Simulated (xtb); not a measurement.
**SnSiH6 (SMILES [SiH3][SnH3]): GFN2-xTB**

Wanted: a structure relaxation of SnSiH6. 

Program for the calculation: xtb 6.7.1 later snapshot.

1 further run of the same task is left out (set aside as unsound or not needed).

**1. The molecule**

SnSiH6 has 8 atoms, charge 0, and is taken as a singlet. As SMILES, `[SiH3][SnH3]`. All atoms were displaced at random from a relaxed shape. The run starts from this shape.

Bond lengths: Si1–Sn2 2.693 Å, Si1–H3 1.396 Å, Si1–H4 1.412 Å, Si1–H5 1.514 Å, Sn2–H6 1.658 Å, Sn2–H7 1.606 Å, Sn2–H8 1.768 Å. Some angles: Si1–Sn2–H6 109.0°, Si1–Sn2–H7 112.3°, Si1–Sn2–H8 106.0°, Sn2–Si1–H3 106.1°, Sn2–Si1–H4 106.7°, Sn2–Si1–H5 103.3°, H6–Sn2–H7 115.9°, H6–Sn2–H8 105.1°, H7–Sn2–H8 107.9°, H3–Si1–H4 117.9°.

**2. A geometry optimisation at GFN2-xTB**

Input file mol.xyz:

```xyz
8
H6SiSn
Si    -0.71596000     0.11012000    -1.20703000
Sn     0.72390000    -0.08244000     1.06070000
H     -2.03854000     0.31284000    -0.81051000
H     -0.42449000    -1.04061000    -1.97103000
H     -0.08350000     1.28578000    -1.92151000
H      0.45570000     1.26611000     1.98681000
H      2.26301000    -0.44319000     0.77525000
H      0.01429000    -1.41893000     1.97491000
```

Run with:

```sh
$ xtb mol.xyz --gfn 2 --opt lax --chrg 0 --parallel 1 | tee xtb.out
```

The program printed:

```text
* xtb version 6.7.1
   ID    Z sym.   atoms
    1   14 Si     1
    2   50 Sn     2
    3    1 H      3-8

           -------------------------------------------------
          |                Calculation Setup                |
           -------------------------------------------------

          program call               : xtb mol.xyz --gfn 2 --opt lax --chrg 0 --parallel 1
          coordinate file            : mol.xyz
          omp threads                :                     1

           -------------------------------------------------
          |                 G F N 2 - x T B                 |
           -------------------------------------------------

      * Hamiltonian:
        H0-scaling (s, p, d)           1.850000    2.230000    2.230000
        zeta-weighting                 0.500000
      * Dispersion:
        s8                             2.700000
        a1                             0.520000
        a2                             5.000000
        s9                             5.000000
      * Repulsion:
        kExp                           1.500000    1.000000
        rExp                           1.000000
      * Coulomb:
        alpha                          2.000000
        third order                    shell-resolved
        anisotropic                    true
        a3                             3.000000
        a5                             4.000000
        cn-shift                       1.200000
        cn-exp                         4.000000
        max-rad                        5.000000

          ...................................................
          :                      SETUP                      :
          :.................................................:
          :  # basis functions                  26          :
          :  # atomic orbitals                  24          :
          :  # shells                           12          :
          :  # electrons                        14          :
          :  max. iterations                   250          :
          :  Hamiltonian                  GFN2-xTB          :
          :  restarted?                      false          :
          :  GBSA solvation                  false          :
          :  PC potential                    false          :
          :  electronic temp.          300.0000000     K    :
          :  accuracy                    1.0000000          :
          :  -> integral cutoff          0.2500000E+02      :
          :  -> integral neglect         0.1000000E-07      :
          :  -> SCF convergence          0.1000000E-05 Eh   :
          :  -> wf. convergence          0.1000000E-03 e    :
          :  Broyden damping             0.4000000          :
          :  net charge                          0          :
          :  unpaired electrons                  0          :
          ...................................................

 iter      E             dE          RMSdq      gap      omega  full diag
   1     -6.7537221 -0.675372E+01  0.742E+00    5.05       0.0  T
   2     -6.8584556 -0.104734E+00  0.988E+00    3.55       1.0  T
   3     -6.9015920 -0.431364E-01  0.519E+00    3.86       1.0  T
[... 8 lines of this table left out ...]
  12     -6.9042031  0.515730E-10  0.211E-04    4.07     167.2  T

   *** convergence criteria satisfied after 12 iterations ***

         #    Occupation            Energy/Eh            Energy/eV
      -------------------------------------------------------------
         1        2.0000           -0.7454171             -20.2838
         2        2.0000           -0.6976081             -18.9829
         3        2.0000           -0.4531469             -12.3308
[... 8 lines of this table left out ...]
        12                         -0.1343602              -3.6561
       ...                                ...                  ...
        24                          0.9302263              25.3127
      -------------------------------------------------------------
                  HL-Gap            0.1495816 Eh            4.0703 eV
             Fermi-level           -0.2985931 Eh           -8.1251 eV

 SCC (total)                   0 d,  0 h,  0 min,  0.003 sec
 SCC setup                      ...        0 min,  0.000 sec (  1.970%)
 Dispersion                     ...        0 min,  0.000 sec (  0.887%)
 classical contributions        ...        0 min,  0.000 sec (  0.196%)
 integral evaluation            ...        0 min,  0.000 sec ( 13.492%)
 iterations                     ...        0 min,  0.002 sec ( 59.956%)
 molecular gradient             ...        0 min,  0.001 sec ( 20.925%)
 printout                       ...        0 min,  0.000 sec (  1.787%)

[... 3 lines left out ...]
         :: total energy              -6.854371713517 Eh    ::
[... 32 lines left out ...]
          :   energy convergence         0.2000000E-04 Eh   :
          :   grad. convergence          0.2500000E-02 Eh/α :
[... 26 lines left out ...]
 * total energy  :    -6.8543717 Eh     change       -0.7756995E-10 Eh
[... 16 lines left out ...]
 * total energy  :    -6.8550344 Eh     change       -0.6626463E-03 Eh
[... 16 lines left out ...]
 * total energy  :    -6.8683203 Eh     change       -0.1328596E-01 Eh
[... 16 lines left out ...]
 * total energy  :    -6.8689675 Eh     change       -0.6471436E-03 Eh
[... 16 lines left out ...]
 * total energy  :    -6.8699986 Eh     change       -0.1031113E-02 Eh
[... 16 lines left out ...]
 * total energy  :    -6.8700744 Eh     change       -0.7580461E-04 Eh
[... 16 lines left out ...]
 * total energy  :    -6.8701436 Eh     change       -0.6926560E-04 Eh
[... 16 lines left out ...]
 * total energy  :    -6.8701357 Eh     change        0.7979183E-05 Eh
[... 16 lines left out ...]
 * total energy  :    -6.8701498 Eh     change       -0.1416968E-04 Eh
[... 4 lines left out ...]
   *** GEOMETRY OPTIMIZATION CONVERGED AFTER 9 ITERATIONS ***
[... 2 lines left out ...]
 total energy gain   :        -0.0157781 Eh       -9.9009 kcal/mol
[... 15 lines left out ...]
 final structure:
[... 30 lines left out ...]
          |                Final Singlepoint                |
[... 18 lines left out ...]
          :  -> SCF convergence          0.1000000E-05 Eh   :
          :  -> wf. convergence          0.1000000E-03 e    :
[... 10 lines left out ...]
   *** convergence criteria satisfied after 3 iterations ***
[... 14 lines left out ...]
 SCC (total)                   0 d,  0 h,  0 min,  0.001 sec
 SCC setup                      ...        0 min,  0.000 sec (  2.456%)
 Dispersion                     ...        0 min,  0.000 sec (  0.829%)
 classical contributions        ...        0 min,  0.000 sec (  0.350%)
 integral evaluation            ...        0 min,  0.000 sec ( 26.037%)
 iterations                     ...        0 min,  0.000 sec ( 23.638%)
 molecular gradient             ...        0 min,  0.001 sec ( 42.213%)
 printout                       ...        0 min,  0.000 sec (  3.719%)

         :::::::::::::::::::::::::::::::::::::::::::::::::::::
         ::                     SUMMARY                     ::
         :::::::::::::::::::::::::::::::::::::::::::::::::::::
         :: total energy              -6.870149832231 Eh    ::
         :: gradient norm              0.000217065116 Eh/a0 ::
         :: HOMO-LUMO gap              4.756097555880 eV    ::
         ::.................................................::
         :: SCC energy                -6.915138618699 Eh    ::
         :: -> isotropic ES            0.011323405247 Eh    ::
         :: -> anisotropic ES          0.001817121233 Eh    ::
         :: -> anisotropic XC          0.002952983598 Eh    ::
         :: -> dispersion             -0.004107376691 Eh    ::
         :: repulsion energy           0.044988786468 Eh    ::
         :: add. restraining           0.000000000000 Eh    ::
         :: total charge               0.000000000000 e     ::
         :::::::::::::::::::::::::::::::::::::::::::::::::::::

           -------------------------------------------------
          |                Property Printout                |
           -------------------------------------------------

    * Orbital Energies and Occupations

         #    Occupation            Energy/Eh            Energy/eV
      -------------------------------------------------------------
         1        2.0000           -0.7616124             -20.7245
         2        2.0000           -0.6951826             -18.9169
         3        2.0000           -0.4541795             -12.3589
[... 14 lines of this table left out ...]
        18                          0.0117251               0.3191
       ...                                ...                  ...
        24                          1.0248224              27.8868
      -------------------------------------------------------------
                  HL-Gap            0.1747834 Eh            4.7561 eV
             Fermi-level           -0.3091784 Eh           -8.4132 eV

     #   Z          covCN         q      C6AA      α(0)
     1  14          3.707     0.451    98.363    18.993
     2  50          3.742    -0.054   338.951    33.577
     3   1          0.920    -0.094     5.357     3.620
[... 4 lines of this table left out ...]
     8   1          0.932    -0.038     3.816     3.054

 Mol. C6AA /au·bohr⁶  :       1680.708832
 Mol. C8AA /au·bohr⁸  :     111524.886456
 Mol. α(0) /au        :         72.589359

Wiberg/Mayer (AO) data.
largest (>0.10) Wiberg bond orders for each atom

 ---------------------------------------------------------------------------
     #   Z sym  total        # sym  WBO       # sym  WBO       # sym  WBO
 ---------------------------------------------------------------------------
     1  14      3.548 --     5      0.909     3      0.909     4      0.909
                             2      0.561
     2  50      3.021 --     8      0.803     7      0.803     6      0.803
                             1      0.561
     3   1      0.991 --     1      0.909
     4   1      0.991 --     1      0.909
     5   1      0.991 --     1      0.909
     6   1      0.999 --     2      0.803
     7   1      0.999 --     2      0.803
     8   1      0.999 --     2      0.803
 ---------------------------------------------------------------------------

Topologies differ in total number of bonds
Writing topology from bond orders to xtbtopo.mol

molecular dipole:
                 x           y           z       tot (Debye)
 q only:       -0.354       0.070      -0.614
   full:       -0.594       0.118      -1.032       3.041
molecular quadrupole (traceless):
                xx          xy          yy          xz          yz          zz
 q only:        0.039       0.057       0.327      -0.462       0.089      -0.366
  q+dip:        0.469       0.324       2.051      -2.761       0.550      -2.520
   full:        0.197       0.171       1.043      -1.431       0.280      -1.240

           -------------------------------------------------
          |                Geometry Summary                 |
           -------------------------------------------------

      molecular mass/u    :      152.8432558
   center of mass at/Å    :        0.3464556      -0.0651075       0.5452516
  moments of inertia/u·Å² :        0.1257379E+02   0.1728034E+03   0.1728091E+03
rotational constants/cm⁻¹ :        0.1340696E+01   0.9755385E-01   0.9755060E-01

 * 7 selected distances

     #   Z          #   Z                                           value/Å
     1  14          2  50                                         2.5120244 (max)
     1  14          3   1                                         1.4550818
     1  14          4   1                                         1.4549878
     1  14          5   1                                         1.4548713 (min)
     2  50          6   1                                         1.6725950
     2  50          7   1                                         1.6724215
     2  50          8   1                                         1.6718550

 * 3 distinct bonds (by element types)

   Z      Z             #   av. dist./Å        max./Å        min./Å
   1 H   14 Si          3     1.4549803     1.4550818     1.4548713
   1 H   50 Sn          3     1.6722905     1.6725950     1.6718550
  14 Si  50 Sn          1     2.5120244     2.5120244     2.5120244

optimized geometry written to: xtbopt.xyz

           -------------------------------------------------
          | TOTAL ENERGY               -6.870149832231 Eh   |
          | GRADIENT NORM               0.000217065116 Eh/α |
          | HOMO-LUMO GAP               4.756097555880 eV   |
           -------------------------------------------------

------------------------------------------------------------------------
------------------------------------------------------------------------
 total:
 * wall-time:     0 d,  0 h,  0 min,  0.031 sec
 *  cpu-time:     0 d,  0 h,  0 min,  0.028 sec
 * ratio c/w:     0.915 speedup
 SCF:
 * wall-time:     0 d,  0 h,  0 min,  0.003 sec
 *  cpu-time:     0 d,  0 h,  0 min,  0.003 sec
 * ratio c/w:     0.999 speedup
 ANC optimizer:
 * wall-time:     0 d,  0 h,  0 min,  0.019 sec
 *  cpu-time:     0 d,  0 h,  0 min,  0.019 sec
 * ratio c/w:     1.000 speedup
```

Standard error:

```text
normal termination of xtb
```

Run time: 0.042 s. Hardware: 1 thread of Arm Neoverse V2, shared host.

Step by step:

```
step  energy from the first frame kept (eV)
   0                                 0.0000
   1                                -0.0180
   2                                -0.3796
   3                                -0.3972
   4                                -0.4252
   5                                -0.4273
   6                                -0.4292
   7                                -0.4290
   8                                -0.4293
```

After the run. Bond lengths: Si1–Sn2 2.512 Å, Si1–H3 1.455 Å, Si1–H4 1.455 Å, Si1–H5 1.455 Å, Sn2–H6 1.673 Å, Sn2–H7 1.672 Å, Sn2–H8 1.672 Å. Some angles: Si1–Sn2–H6 116.1°, Si1–Sn2–H7 116.1°, Si1–Sn2–H8 116.0°, Sn2–Si1–H3 108.6°, Sn2–Si1–H4 108.7°, Sn2–Si1–H5 108.5°, H6–Sn2–H7 102.2°, H6–Sn2–H8 102.2°, H7–Sn2–H8 102.1°, H3–Si1–H4 110.3°.

**3. Results**

Level: GFN2-xTB.

| quantity | value |
| --- | --- |
| total energy at the end | -6.87015 Eh |
| dipole moment | 3.04 D |
| HOMO energy | -10.79 eV |
| LUMO energy | -6.04 eV |
| HOMO–LUMO gap | 4.76 eV |
| dispersion energy | -10.78 kJ/mol |
| mean polarisability (D4 model) | 72.6 bohr³ |

**Reading.** At the final geometry: Bond lengths: Si1–Sn2 2.512 Å, Si1–H3 1.455 Å, Si1–H4 1.455 Å, Si1–H5 1.455 Å, Sn2–H6 1.673 Å, Sn2–H7 1.672 Å, Sn2–H8 1.672 Å. Some angles: Si1–Sn2–H6 116.1°, Si1–Sn2–H7 116.1°, Si1–Sn2–H8 116.0°, Sn2–Si1–H3 108.6°, Sn2–Si1–H4 108.7°, Sn2–Si1–H5 108.5°, H6–Sn2–H7 102.2°, H6–Sn2–H8 102.2°, H7–Sn2–H8 102.1°, H3–Si1–H4 110.3°. The optimisation took 9 steps and changed the energy by -0.429 eV.
